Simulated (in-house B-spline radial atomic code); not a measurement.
**Rg¹¹⁺: RPA and G0W0 on different mean-field starts**

Aim: see how far the highest quasi-particle level and the RPA correlation energy of Rg¹¹⁺ depend on the orbitals that they are built on.

Method: RPA, second order, AC-SOSEX and G0W0 (contour deformation) on a scalar-relativistic mean field, all electrons; no spin-orbit coupling, Breit or QED terms, no two-electron picture change. Code: an in-house B-spline radial atomic code, version 1.

## 1. The atom as given

- element: roentgenium (Z = 111)
- charge: +11
- electrons: 100
- configuration: [Rn] 5f14 (taken from the isoelectronic series)
- Hamiltonian: scalar-relativistic (spin-free one-electron X2C), finite nucleus
- starts: Hartree-Fock, PBE, BHandHLYP, ωB97X

Outer shells as boxes (Hund's rule):

Rg11+
```
[Rn] core
5f [↑↓][↑↓][↑↓][↑↓][↑↓][↑↓][↑↓]
```

## 2. Run with the Hartree-Fock start

The run's settings:

```ini
Z = 111
electrons = 100.0
configuration = [Rn] 5f14
hamiltonian = x2c
method = hf
lmax = 9
rms_radius = 6.0522139476378785
spin_polarised = False
box_radius = 6.2
intervals = 64
```

Started as:

```console
python run_gw.py task.json out
```

The settings of every run stand in task.json; they run in order.

The program writes no log. Results of the run, from its result record (rounded, main fields):

```text
{
  "status": "converged",
  "energies [hartree]": {
    "mean_field": -45846.17778,
    "exx_total": -45846.17777,
    "exchange": -684.3719892,
    "rpa": -9.5870975,
    "rpa_summed": -9.2526179,
    "direct_second_order": -10.564674,
    "second_order_exchange": 2.5702503,
    "sosex": 2.4693708
  },
  "rpa_by_multipole [hartree]": [-1.81084, -3.14408, -1.53122, -1.11854, -0.66263, -0.454013, -0.275682, -0.150861, -0.0684791, -0.0254232, -0.00869248, -0.00185113, -0.000312467],
  "polarisability [bohr^3: independent particles, RPA]": [1.86755, 1.11553],
  "gap [hartree]": 3.078743,
  "levels [hartree]": [
    {"name": "6p", "occ": 1, "e": -8.400575, "sx": -1.794084, "vxc": -1.794084, "sc": -0.04490264, "z": 0.9829478, "qp": -8.4492, "tail": -0.003723154},
    {"name": "5f", "occ": 1, "e": -9.069299, "sx": -3.078764, "vxc": -3.078764, "sc": 0.02856402, "z": 0.9768536, "qp": -9.048817, "tail": -0.008082459},
    {"name": "6d", "occ": 0, "e": -5.321832, "sx": -0.6344771, "vxc": -0.6344771, "sc": -0.06500021, "z": 0.9871248, "qp": -5.389592, "tail": -0.002760635}
  ]
}
```

Run time: 9.8 s. Hardware: 1 thread, shared host.

In the record, exx_total is the Hartree-Fock functional on the start's orbitals, rpa_summed the RPA energy up to lmax and rpa the same with the tail beyond it, gap the smallest same-spin excitation energy of the start. For a level, e is the start's value, sx and sc the exchange and correlation self-energies, vxc the start's own term, z the quasi-particle weight, and qp = e + sx − vxc + sc + tail. Deeper levels of weight under 0.85 meet poles of the self-energy and are not shown.

The 6p level moves from -228.59 to -229.91 eV (weight 0.98).

The largest part of the RPA energy comes from multipole 1 (34 % of the sum).

## 3. Run with the PBE start

Changes to the settings of step 2:

```diff
@@ -4,3 +4,3 @@
 hamiltonian = x2c
-method = hf
+method = pbe,pbe
 lmax = 9
```

Main fields:

```text
{
  "status": "converged",
  "energies [hartree]": {
    "mean_field": -45862.24421,
    "exx_total": -45846.07175,
    "exchange": -684.2499441,
    "rpa": -10.071195,
    "rpa_summed": -9.7304324,
    "direct_second_order": -11.273487,
    "second_order_exchange": 2.7103088,
    "sosex": 2.5851118
  },
  "rpa_by_multipole [hartree]": [-1.90744, -3.33659, -1.60452, -1.17458, -0.689259, -0.471426, -0.284265, -0.155298, -0.0700739, -0.0259379, -0.00884558, -0.00187924, -0.000316472],
  "polarisability [bohr^3: independent particles, RPA]": [2.4212, 1.30527],
  "gap [hartree]": 2.356403,
  "levels [hartree]": [
    {"name": "6p", "occ": 1, "e": -8.026388, "sx": -1.793819, "vxc": -1.415578, "sc": -0.04262846, "z": 0.9766611, "qp": -8.45108, "tail": -0.003822428},
    {"name": "5f", "occ": 1, "e": -8.503122, "sx": -3.074749, "vxc": -2.50311, "sc": 0.04878822, "z": 0.9672793, "qp": -9.034162, "tail": -0.008189048},
    {"name": "6d", "occ": 0, "e": -5.669985, "sx": -0.6729705, "vxc": -1.022741, "sc": -0.07605189, "z": 0.9818422, "qp": -5.399264, "tail": -0.002998507}
  ]
}
```

It took 9.9 s on 1 thread, shared host.

G0W0 moves 6p down by 11.6 eV, to -229.97 eV.

## 4. Run with the BHandHLYP start

Changes to the settings of step 3:

```diff
@@ -4,3 +4,3 @@
 hamiltonian = x2c
-method = pbe,pbe
+method = bhandhlyp
 lmax = 9
```

Main fields:

```text
{
  "status": "converged",
  "energies [hartree]": {
    "mean_field": -45857.97983,
    "exx_total": -45846.14986,
    "exchange": -684.3190906,
    "rpa": -9.8192882,
    "rpa_summed": -9.481741,
    "direct_second_order": -10.898202,
    "second_order_exchange": 2.6361789,
    "sosex": 2.524486
  },
  "rpa_by_multipole [hartree]": [-1.85806, -3.23533, -1.56656, -1.14521, -0.675487, -0.46238, -0.279838, -0.153004, -0.0692534, -0.0256742, -0.00876698, -0.00186494, -0.000314427],
  "polarisability [bohr^3: independent particles, RPA]": [2.11657, 1.20788],
  "gap [hartree]": 2.711539,
  "levels [hartree]": [
    {"name": "6p", "occ": 1, "e": -8.233864, "sx": -1.792716, "vxc": -1.622999, "sc": -0.04436919, "z": 0.9801859, "qp": -8.451721, "tail": -0.003770216},
    {"name": "5f", "occ": 1, "e": -8.803795, "sx": -3.076936, "vxc": -2.807124, "sc": 0.03728199, "z": 0.9727498, "qp": -9.044465, "tail": -0.008140094},
    {"name": "6d", "occ": 0, "e": -5.522325, "sx": -0.6489746, "vxc": -0.8476474, "sc": -0.07020949, "z": 0.9847937, "qp": -5.39672, "tail": -0.002858371}
  ]
}
```

It took 9.5 s on 1 thread, shared host.

Highest level 6p: -224.05 eV in the start, -229.98 eV after G0W0, weight 0.98.

## 5. Run with the ωB97X start

Changes to the settings of step 4:

```diff
@@ -4,3 +4,3 @@
 hamiltonian = x2c
-method = bhandhlyp
+method = wb97x
 lmax = 9
```

Main fields:

```text
{
  "status": "converged",
  "energies [hartree]": {
    "mean_field": -45863.74889,
    "exx_total": -45846.08836,
    "exchange": -684.3132214,
    "rpa": -9.9235197,
    "rpa_summed": -9.5842766,
    "direct_second_order": -11.038881,
    "second_order_exchange": 2.6640026,
    "sosex": 2.5486993
  },
  "rpa_by_multipole [hartree]": [-1.88216, -3.27028, -1.58332, -1.15726, -0.682, -0.466601, -0.282052, -0.15412, -0.0696798, -0.025813, -0.00880901, -0.00187222, -0.000315384],
  "polarisability [bohr^3: independent particles, RPA]": [2.10496, 1.19091],
  "gap [hartree]": 2.746403,
  "levels [hartree]": [
    {"name": "6p", "occ": 1, "e": -8.214152, "sx": -1.799859, "vxc": -1.61591, "sc": -0.04457348, "z": 0.9799573, "qp": -8.446486, "tail": -0.003811842},
    {"name": "5f", "occ": 1, "e": -8.731056, "sx": -3.076999, "vxc": -2.744438, "sc": 0.03787935, "z": 0.9722571, "qp": -9.033921, "tail": -0.008183778},
    {"name": "6d", "occ": 0, "e": -5.467748, "sx": -0.6765295, "vxc": -0.8314709, "sc": -0.07198047, "z": 0.9844303, "qp": -5.387777, "tail": -0.002989972}
  ]
}
```

It took 10 s on 1 thread, shared host.

G0W0 moves 6p down by 6.32 eV, to -229.84 eV.

## 6. Comparison

```csv
start,level,mean field (eV),G0W0 (eV),weight,RPA (hartree),RPA+SOSEX (hartree),"α, direct RPA (bohr³)",time
Hartree-Fock,6p,-228.59,-229.91,0.983,-9.58710,-7.11773,1.116,9.8 s
PBE,6p,-218.41,-229.97,0.977,-10.07119,-7.48608,1.305,9.9 s
BHandHLYP,6p,-224.05,-229.98,0.980,-9.81929,-7.29480,1.208,9.5 s
ωB97X,6p,-223.52,-229.84,0.980,-9.92352,-7.37482,1.191,10 s
```

Times are single runs on a shared host.

## 7. Outcome

| quantity | value |
| --- | --- |
| highest level, mean field (range over the runs) | -228.59 to -218.41 eV |
| highest level, G0W0 (range over the runs) | -229.98 to -229.84 eV |
| RPA correlation energy | -10.07 to -9.59 hartree |
| RPA+SOSEX | -7.4861 to -7.1177 hartree |

What this shows: G0W0 turns a spread of 10.2 eV among the starts into one of 0.14 eV, 1.4 % of it. Without exact exchange the level is bound too weakly, and G0W0 lowers it by 12 eV. The RPA energy is largest in size on PBE and smallest on Hartree-Fock, 4.8 % apart. Spin-orbit coupling, which splits the 6p shell strongly in so heavy an element, is left out.
